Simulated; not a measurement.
# YGeF5: from a guess to a relaxed structure, part 3 of 4

The task: take a trial cell of YGeF5 to zero force and stress.

DFT PBE, scalar-relativistic, plane waves, PAW. The steps go on from the part before.

### Step 4. Final relaxation

The end of the coarse run is made exact in the group found at a tolerance of 0.06 Å and reduced to its primitive cell.

The input, input.yaml:

```yaml
crystal:
  lattice:
    - [0.0, 4.9042507886, 4.9042507886]
    - [4.9042507886, 0.0, 4.9042507886]
    - [4.9042507886, 4.9042507886, 0.0]
  atoms:
    - { symbol: "Y", position: [0.5, 0.5, 0.5] }
    - { symbol: Ge, position: [0.75, 0.75, 0.75] }
    - { symbol: F, position: [0.8518881203, 0.444335639, 0.8518881203] }
    - { symbol: F, position: [0.8518881203, 0.8518881203, 0.8518881203] }
    - { symbol: F, position: [0.444335639, 0.8518881203, 0.8518881203] }
    - { symbol: F, position: [0.8518881203, 0.8518881203, 0.444335639] }
    - { symbol: F, position: [0.0, 0.0, 0.0] }
basis:
  ecutwfc: 420
kpoints:
  mp_grid: { grid: [6, 6, 6] }
hamiltonian:
  xc: pbe
scf:
  occupations: { method: gaussian, width: 0.01 }
output:
  forces: true
  stress: true
  eigenvalues: true
relax:
  adjacent_minimum: "off"
  f_tol: 0.01
  max_steps: 80
  cell: { stress_tol: 0.05 }
```

Run with:

```bash
$ dft run input.yaml --threads 1 --pin off --max-ram 2048MiB --backend cpu --events-out ev --progress --plain --runs-dir out
```

Log:

```text
Warning: RAYON_NUM_THREADS=1 ignored (pool sized by the plan → 1); use --threads N
Engine: dft, x86_64-unknown-linux-gnu
Pseudopotentials: kind: paw
Pseudopotential: Y, paw, valence charge 11, recommended cutoff 420 eV (normal), Y.paw
Pseudopotential: Ge, paw, valence charge 14, recommended cutoff 420 eV (normal), Ge.paw
Pseudopotential: F, paw, valence charge 7, recommended cutoff 420 eV (normal), F.paw
Functional definition: PBE
  parameter kappa = 0.804
  parameter beta = 0.06672455060314922
  exchange = pbe_x(kappa = kappa, mu = beta*pi^2/3)
  correlation = pbe_c(beta = beta)
Crystal: 7 atoms, lattice volume = 235.911 Å³
Basis set: ecut = 420 eV, 4645 PW (Γ), exchange–correlation on 96×96×96 points (8 copies of the dense FFT grid, shifted against one another)
Bands: 37, of which v1, the nominal top of the filled ones, is band 30 counted from 1 (29 counted from 0)
Symmetry: 24 space group operations
Space group: F-43m (ITA 216), of the structure as read, at distance tolerance 6.2e-5 Å
k-points: 16 of 216 (time reversal used)
Non-local potential: Y, projectors of the file, l = 0: 3, l = 1: 2, l = 2: 2, l = 3: 1
Non-local potential: Ge, projectors of the file, l = 0: 2, l = 1: 2, l = 2: 3, l = 3: 1
Non-local potential: F, projectors of the file, l = 0: 2, l = 1: 2, l = 2: 1
PAW form: soft (Blöchl's): semilocal exchange-correlation on the pseudo side does not see the compensation charge
PAW one-centre angular grid: Y, 590 points (default); XC on 64 Gauss nodes
PAW one-centre angular grid: Ge, 590 points (default); XC on 64 Gauss nodes
PAW one-centre angular grid: F, 110 points (default); XC on 64 Gauss nodes
Initial density: superposition of atomic densities (neutral atoms: chi_scale 0, normalization atom), corrected by the library's trained network
Initial wavefunctions: pseudopotential atomic-orbital guess
Functional: x = pbe(κ = 0.804, μ = 0.2195149727645171), c = pbe(β = 0.06672455060314922)
SCF iter   1: F=—  HF=-12180.181926 eV  |F-HF|=—  |Δ(HF+E_count)|=         —  Δρ=1.38e-2  dr2=9.73e-1  ethr=1.77e-3  ⟨swp⟩=6.6  Hψ=2333  notcnv=0
preconditioner: auto → Resta (q_TF=auto, 2.172 Å⁻¹)  ε∞=6.2  [insulator: Δε(μ)=0.291 eV  Ē_g=5.991 eV  σ=0.010 eV  W_gap=1.00  n_scr=50 (ndim 8)  ℏωp=13.7 eV  f_vac=0.382  D(μ)=0.00/eV (n_scr^D=0)  ε∞_Penn≈6.2]
SCF iter   2: F=—  HF=-12181.509995 eV  |F-HF|=—  |Δ(HF+E_count)|=    1.33e0  Δρ=2.55e-1  dr2=2.85e2  ethr=1.62e-3  ⟨swp⟩=2.0  Hψ=1083  notcnv=0  defer=20  recentre
preconditioner: auto → LDOS  [insulator: Δε(μ)=0.013 eV  Ē_g=5.654 eV  σ=0.010 eV  W_gap=0.61  n_scr=50 (ndim 8)  ℏωp=13.7 eV  f_vac=0.378  D(μ)=9.47/eV (n_scr^D=64)  ε∞_Penn≈6.9  β→1.0]
SCF iter   3: F=—  HF=-12180.177230 eV  |F-HF|=—  |Δ(HF+E_count)|=    1.33e0  Δρ=1.36e-2  dr2=9.49e-1  ethr=1.62e-3  ⟨swp⟩=2.1  Hψ=935  notcnv=0  defer=20
SCF iter   4: F=—  HF=-12180.156262 eV  |F-HF|=—  |Δ(HF+E_count)|=   2.10e-2  Δρ=1.28e-2  dr2=8.68e-1  ethr=1.58e-3  ⟨swp⟩=1.0  Hψ=720  notcnv=0
SCF iter   5: F=—  HF=-12180.110727 eV  |F-HF|=—  |Δ(HF+E_count)|=   4.55e-2  Δρ=1.17e-2  dr2=7.31e-1  ethr=1.45e-3  ⟨swp⟩=1.0  Hψ=576  notcnv=0
SCF iter   6: F=—  HF=-12180.061844 eV  |F-HF|=—  |Δ(HF+E_count)|=   4.89e-2  Δρ=1.05e-2  dr2=5.66e-1  ethr=1.22e-3  ⟨swp⟩=1.0  Hψ=576  notcnv=0
SCF iter   7: F=—  HF=-12179.989376 eV  |F-HF|=—  |Δ(HF+E_count)|=   7.25e-2  Δρ=8.63e-3  dr2=2.77e-1  ethr=9.44e-4  ⟨swp⟩=2.0  Hψ=708  notcnv=0
SCF iter   8: F=—  HF=-12180.215668 eV  |F-HF|=—  |Δ(HF+E_count)|=   2.26e-1  Δρ=1.20e-1  dr2=6.57e1  ethr=4.61e-4  ⟨swp⟩=2.0  Hψ=797  notcnv=0  defer=28  recentre
SCF iter   9: F=—  HF=-12180.011119 eV  |F-HF|=—  |Δ(HF+E_count)|=   2.05e-1  Δρ=8.83e-3  dr2=2.92e-1  ethr=4.61e-4  ⟨swp⟩=2.0  Hψ=706  notcnv=0  defer=28
SCF iter  10: F=—  HF=-12179.987760 eV  |F-HF|=—  |Δ(HF+E_count)|=   2.34e-2  Δρ=1.77e-3  dr2=1.33e-2  ethr=4.61e-4  ⟨swp⟩=2.0  Hψ=764  notcnv=0  defer=29
SCF iter  11: F=—  HF=-12180.013889 eV  |F-HF|=—  |Δ(HF+E_count)|=   2.61e-2  Δρ=2.52e-2  dr2=2.91e0  ethr=2.22e-5  ⟨swp⟩=3.0  Hψ=1178  notcnv=0  defer=30
SCF iter  12: F=—  HF=-12179.999208 eV  |F-HF|=—  |Δ(HF+E_count)|=   1.47e-2  Δρ=1.36e-2  dr2=8.44e-1  ethr=2.22e-5  ⟨swp⟩=2.0  Hψ=637  notcnv=0  defer=30
SCF iter  13: F=—  HF=-12180.015608 eV  |F-HF|=—  |Δ(HF+E_count)|=   1.64e-2  Δρ=2.61e-2  dr2=3.13e0  ethr=2.22e-5  ⟨swp⟩=2.0  Hψ=674  notcnv=0  defer=30  recentre
SCF iter  14: F=—  HF=-12179.999023 eV  |F-HF|=—  |Δ(HF+E_count)|=   1.66e-2  Δρ=1.35e-2  dr2=8.33e-1  ethr=2.22e-5  ⟨swp⟩=2.0  Hψ=637  notcnv=0  defer=30
SCF iter  15: F=—  HF=-12179.988176 eV  |F-HF|=—  |Δ(HF+E_count)|=   1.08e-2  Δρ=2.08e-3  dr2=1.96e-2  ethr=2.22e-5  ⟨swp⟩=2.0  Hψ=683  notcnv=0  defer=30
SCF iter  16: F=—  HF=-12179.987764 eV  |F-HF|=—  |Δ(HF+E_count)|=   4.13e-4  Δρ=7.31e-4  dr2=2.14e-3  ethr=2.22e-5  ⟨swp⟩=1.0  Hψ=571  notcnv=0  defer=30
SCF iter  17: F=—  HF=-12179.987792 eV  |F-HF|=—  |Δ(HF+E_count)|=   2.85e-5  Δρ=6.88e-4  dr2=2.03e-3  ethr=3.56e-6  ⟨swp⟩=1.9  Hψ=576  notcnv=0  defer=30
SCF iter  18: F=—  HF=-12179.987745 eV  |F-HF|=—  |Δ(HF+E_count)|=   4.66e-5  Δρ=1.03e-4  dr2=2.54e-5  ethr=3.38e-6  ⟨swp⟩=1.0  Hψ=562  notcnv=0  defer=30
SCF iter  19: F=—  HF=-12179.987457 eV  |F-HF|=—  |Δ(HF+E_count)|=   2.88e-4  Δρ=2.98e-5  dr2=2.59e-6  ethr=4.23e-8  ⟨swp⟩=2.0  Hψ=842  notcnv=0  defer=30
SCF iter  20: F=—  HF=-12179.987458 eV  |F-HF|=—  |Δ(HF+E_count)|=   1.05e-6  Δρ=7.02e-5  dr2=2.33e-5  ethr=4.31e-9  ⟨swp⟩=2.0  Hψ=813  notcnv=0  defer=30  recentre
SCF iter  21: F=—  HF=-12179.987458 eV  |F-HF|=—  |Δ(HF+E_count)|=   9.21e-8  Δρ=6.64e-5  dr2=2.00e-5  ethr=4.31e-9  ⟨swp⟩=1.9  Hψ=577  notcnv=0  defer=30
SCF iter  22: F=—  HF=-12179.987458 eV  |F-HF|=—  |Δ(HF+E_count)|=   5.33e-7  Δρ=3.07e-5  dr2=4.25e-6  ethr=4.31e-9  ⟨swp⟩=1.0  Hψ=562  notcnv=0  defer=30
SCF iter  23: F=-12179.987458 eV  HF=-12179.987458 eV  |F-HF|=1.82e-12  |Δ(HF+E_count)|=   1.40e-7  Δρ=2.79e-7  dr2=1.27e-10  ethr=1.67e-10  ⟨swp⟩=9.0  Hψ=2464  notcnv=0
SCF 1 converged in 23 iterations: F = -12179.987458 eV  dr2 = 1.27e-10
relax step   1: F+E_penalty+E_count = -12179.98745764 eV  Δ(F+E_penalty+E_count) = +0.000e0 eV  max|allowed force component| = 1.286e-2 eV/Å  Δτ_max = 0.0000 Å  P = +0.126 GPa  Ω = 235.911 Å³  (23 SCF iters, dr2 threshold 1.00e-7 eV, accepted)
[... 18 lines left out ...]
relax step   2: F+E_penalty+E_count = -12179.98554675 eV  Δ(F+E_penalty+E_count) = +1.911e-3 eV  max|allowed force component| = 1.247e-2 eV/Å  Δτ_max = 0.0055 Å  P = +0.049 GPa  Ω = 238.095 Å³  energy of the carried Pulay correction = -3.593e-3 eV  (11 SCF iters, dr2 threshold 3.99e-8 eV, accepted)
[... 17 lines left out ...]
relax step   3: F+E_penalty+E_count = -12179.98227595 eV  Δ(F+E_penalty+E_count) = +3.271e-3 eV  max|allowed force component| = 5.797e-3 eV/Å  Δτ_max = 0.0065 Å  P = -0.017 GPa  Ω = 240.506 Å³  energy of the carried Pulay correction = -7.521e-3 eV  (11 SCF iters, dr2 threshold 9.72e-9 eV, accepted)
[... 16 lines left out ...]
relax step   4: F+E_penalty+E_count = -12179.99065016 eV  Δ(F+E_penalty+E_count) = -8.374e-3 eV  max|allowed force component| = 6.151e-3 eV/Å  Δτ_max = 0.0000 Å  P = +0.053 GPa  Ω = 240.506 Å³  stress off target by 5.31e-2 GPa  SCF on the basis re-selected at this cell (its energy is not comparable with the rows above)  (12 SCF iters)
[... 18 lines left out ...]
relax step   5: F+E_penalty+E_count = -12179.98785156 eV  Δ(F+E_penalty+E_count) = +2.799e-3 eV  max|allowed force component| = 2.904e-4 eV/Å  Δτ_max = 0.0054 Å  P = +0.021 GPa  Ω = 242.526 Å³  energy of the carried Pulay correction = -3.376e-3 eV  (12 SCF iters, dr2 threshold 7.06e-9 eV, accepted)
[... 13 lines left out ...]
relax step   6: F+E_penalty+E_count = -12179.99164989 eV  Δ(F+E_penalty+E_count) = -3.798e-3 eV  max|allowed force component| = 1.800e-4 eV/Å  Δτ_max = 0.0000 Å  P = +0.035 GPa  Ω = 242.526 Å³  stress off target by 3.47e-2 GPa  SCF on the basis re-selected at this cell (its energy is not comparable with the rows above)  (10 SCF iters)
basis re-selected at this cell: Δ(F+E_penalty+E_count) = -3.798e-3 eV, ΔP = +0.014 GPa vs the last step (what re-selecting the basis moved, of the pressure what is left beyond the Pulay correction that the steps carried, after the strain that the cell walked since its last selection, with what the two solves' SCF thresholds leave and, on support functions, any second-order correction that the steps lacked; it is no measure of the basis error at this ecutwfc). This SCF's stress stands 3.47e-2 GPa from its target on what of the cell is left free (relax.cell.stress_tol is 5.00e-2 GPa) and its largest allowed force component is 1.80e-4 eV/Å (relax.f_tol is 1.00e-2 eV/Å): within both
SCF converged after 10 iterations
Free energy (F): -12179.991650 eV
Harris-Foulkes:  -12179.991650 eV  (|F-HF|=5.80e-10)
Internal energy: -12179.991635 eV  (E = F + TS)
E sigma→0 (E₀):  -12179.991642 eV
Entropy (-TS):   -0.000015 eV (-0.002 meV/atom)
Fermi energy:    0.154324 eV
--- Per-component energies (eV) ---
  E_band       = -886.504044
  E_kinetic    = 1426.488170
  E_local      = -10144.724038  (includes V_loc(G=0)·N_el)
  E_nonlocal   = 841.771874
  E_hartree    = 4226.805756
  E_xc         = -637.363008
  E_vxc        = -760.922784  (∫ρ·V_xc dr)
  E_paw        = -5850.853631  (= ΣΔE_a)
  E_vpaw       = -702.739235  (= ΣTr[D̂ρ^β])
  E_aug_tail   = 0.010562  (compensation charges beyond the density's cutoff)
  E_ewald      = -2042.127321
  E_smearing   = -0.000015  (= −TS)
  E_closure    = -0.000000  (closes the sum)
  Σ components = -12179.991650   (vs F -12179.991650, Δ=0.00e0)
--- Forces (eV/Å), atoms counted from 1 ---
  atom   1  Y     -0.00000000     0.00000000     0.00000000
  atom   2  Ge    -0.00000000    -0.00000000    -0.00000000
  atom   3  F     -0.00018001     0.00018001    -0.00018001
  atom   4  F      0.00018001     0.00018001     0.00018001
  atom   5  F      0.00018001    -0.00018001    -0.00018001
  atom   6  F     -0.00018001    -0.00018001     0.00018001
  atom   7  F      0.00000000     0.00000000     0.00000000
  max |Σ_I F_I| component: 1.73e-17 eV/Å
--- Stress (GPa, compression-positive) ---
        0.034693       0.000000      -0.000000
        0.000000       0.034693       0.000000
       -0.000000       0.000000       0.034693
  P = ⅓ Tr σ = 0.0347 GPa (0.347 kbar)
--- Band table (eV; the first three rows and the last of 16) ---
  k-point 0: bands = ["-46.2950", "-26.7524", "-26.7524", "-26.7524", "-26.0709", "-26.0709", "-26.0709", "-26.0490", "-26.0490", "-25.0954", "-23.6900", "-23.6900", "-23.6900", "-18.5868", "-9.7710", "-6.9419", "-6.9419", "-6.9419", "-5.3577", "-5.3577", "-5.1895", "-5.1895", "-5.1895", "-4.7712", "-4.7712", "-4.7712", "-0.6296", "-0.0477", "-0.0477", "-0.0477", "0.2440", "0.2440", "0.2440", "0.3440", "0.3440", "2.5014", "3.7945"]
[... 3 lines left out ...]
--- Relaxed structure (4 steps of the walk, 4 accepted, 2 SCFs on fresh bases) ---
  F+E_penalty+E_count = -12179.99164989 eV   max|allowed force component| = 1.800e-4 eV/Å   (the final SCF, on the basis selected at the relaxed cell)
  cell:  # Å, volume = 242.5263 Å³
    - [5.350140634540371e-34, 4.949670494008271, 4.949670494008271]
    - [4.949670494008271, 1.3502735887173314e-33, 4.949670494008271]
    - [4.949670494008271, 4.949670494008271, 1.8980260822536072e-33]
  atoms:
    - { symbol: Y, position: [0.5, 0.5, 0.5] }
    - { symbol: Ge, position: [0.75, 0.75, 0.75] }
    - { symbol: F, position: [0.8508609628489332, 0.4474171114532006, 0.8508609628489331] }
    - { symbol: F, position: [0.8508609628489332, 0.8508609628489332, 0.8508609628489332] }
    - { symbol: F, position: [0.4474171114532006, 0.8508609628489332, 0.8508609628489331] }
    - { symbol: F, position: [0.8508609628489332, 0.8508609628489332, 0.4474171114532006] }
    - { symbol: F, position: [-1.0051666354535031e-17, -9.900072777794635e-18, -9.836908787486137e-18] }
```

Wall time 64 s (1 thread of Intel Xeon Platinum 8488C (Sapphire Rapids), shared host); peak memory 0.54 GiB.

The steps of the relaxation:

| step | energy from step 1 (eV/cell) | largest force component (eV/Å) | pressure (GPa) | volume (Å³) |
| --- | --- | --- | --- | --- |
| 1 | 0.0000 | 0.0129 | 0.13 | 235.91 |
| 2 | 0.0019 | 0.0125 | 0.05 | 238.10 |
| 3 | 0.0052 | 0.0058 | -0.02 | 240.51 |
| 4 | -0.0032 | 0.0062 | 0.05 | 240.51 |
| 5 | -0.0004 | 0.0003 | 0.02 | 242.53 |
| 6 | -0.0042 | 0.0002 | 0.03 | 242.53 |

Step 1 is the start. Steps 4, 6 each repeat the geometry before them on a plane-wave basis chosen anew, so the energy can jump there without any move. The walk judges its steps with a correction for the finite basis (Pulay term) that this column leaves out, so accepted steps can climb here and lower ones be refused.

Lengths and angles in the start's conventional setting:

|  | before | after | change |
| --- | --- | --- | --- |
| a (Å) | 9.809 | 9.899 | +0.9 % |
| b (Å) | 9.809 | 9.899 | +0.9 % |
| c (Å) | 9.809 | 9.899 | +0.9 % |
| volume (Å³/atom) | 33.70 | 34.65 | +2.8 % |
| shortest distance (Å) | 1.731 | 1.729 | -0.1 % |
| space group (0.01 Å) | F-43m | F-43m | same |

Forces and stress were held to the start's 24 operations: a distortion of lower symmetry was not tested.

### Step 5. A run with other settings

The input, input.yaml:

```yaml
crystal:
  lattice:
    - [0.0, 4.949670494, 4.949670494]
    - [4.949670494, 0.0, 4.949670494]
    - [4.949670494, 4.949670494, 0.0]
  atoms:
    - { symbol: "Y", position: [0.5, 0.5, 0.5] }
    - { symbol: Ge, position: [0.75, 0.75, 0.75] }
    - { symbol: F, position: [0.8508609628, 0.4474171115, 0.8508609628] }
    - { symbol: F, position: [0.8508609628, 0.8508609628, 0.8508609628] }
    - { symbol: F, position: [0.4474171115, 0.8508609628, 0.8508609628] }
    - { symbol: F, position: [0.8508609628, 0.8508609628, 0.4474171115] }
    - { symbol: F, position: [0.0, 0.0, 0.0] }
basis:
  ecutwfc: 420
kpoints:
  mp_grid: { grid: [6, 6, 6] }
hamiltonian:
  xc: pbe
scf:
  occupations: { method: fermi_dirac, width: 0.3 }
  n_extra_bands: 0
  max_iter: 100
output:
  forces: true
  eigenvalues: true
  stress: true
```

Run with:

```bash
$ dft run input.yaml --threads 1 --pin off --max-ram 2048MiB --backend cpu --events-out ev --progress --plain --runs-dir out
```

Log:

```text
Error: inconsistent input (scf.n_extra_bands, scf.occupations.method): n_bands = 30 leaves no empty band above the 30 bands per channel that the deck's 60 electrons occupy, and the occupations search for the Fermi level (a smearing at a finite width, or tetrahedra): a level found among occupied bands alone can fill a metal as an insulator; raise scf.n_extra_bands until at least 31 bands are solved (omitted, it auto-derives to 42) (see scf.n_extra_bands in the input reference)
```

Wall time 0.07 s (1 thread of Intel Xeon Platinum 8488C (Sapphire Rapids), shared host); peak memory 0.091 GiB.

### Step 6. Diagnosis

The run ended at the input check. Its message: «inconsistent input (scf.n_extra_bands, scf.occupations.method): n_bands = 30 leaves no empty band above the 30 bands per channel that the deck's 60 electrons occupy ...»

The suspect setting: scf.occupations.method is fermi_dirac; scf.occupations.width is 0.3; scf.n_extra_bands is 0. Too few bands are solved: occupations with a smearing or a moment need empty bands above the filled ones.

The cure: delete scf.n_extra_bands (the default then holds) and set scf.occupations.method to gaussian and scf.occupations.width to 0.01.

(Part 3 of 4 ends here.)
